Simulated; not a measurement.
# ZrB: the effect of functional

Crystal: ZrB.

```
CELL_PARAMETERS angstrom
0.00000 2.29358 2.29358
2.29358 0.00000 2.29358
2.29358 2.29358 0.00000
ATOMIC_POSITIONS crystal
Zr 0.00000 0.00000 0.00000
B 0.50000 0.50000 0.50000
```

The cell isn't the ideal one: volume scaled by 0.96.

Alike in all runs:

| Property | Result |
| --- | --- |
| Program | unnamed code |
| Task | single point |
| Potentials or basis | built-in PAW |
| k mesh | 10 × 10 × 10 |
| Occupations | fermi-dirac, width 0.05 eV |
| Spin | no spin polarisation |

```csv
functional,cutoff,pressure (GPa)
LDA,420 eV (not typed: the program's choice for these potentials),36.8
PBEsol,420 eV (not typed: the program's choice for these potentials),41.2
r2SCAN,500 eV (not typed: the program's choice for these potentials),?
```

Q: What does the run with functional r2SCAN give?

A: Pressure 49.1 GPa.

Caveats: the PAW data sets come from PBE, with cores solved anew for the run's functional, which leaves a small shift of forces and pressure.

Runs at the PBE level aren't shown here.

Wall-clock times with 2 atoms in the input: LDA single point, 0.65 s; PBEsol single point, 0.72 s; r2SCAN single point, 1.6 s. They ran on 2 threads of Arm Neoverse V1. The times give a sense of scale, and aren't a controlled comparison. The hosts were shared, and the program was a development build.
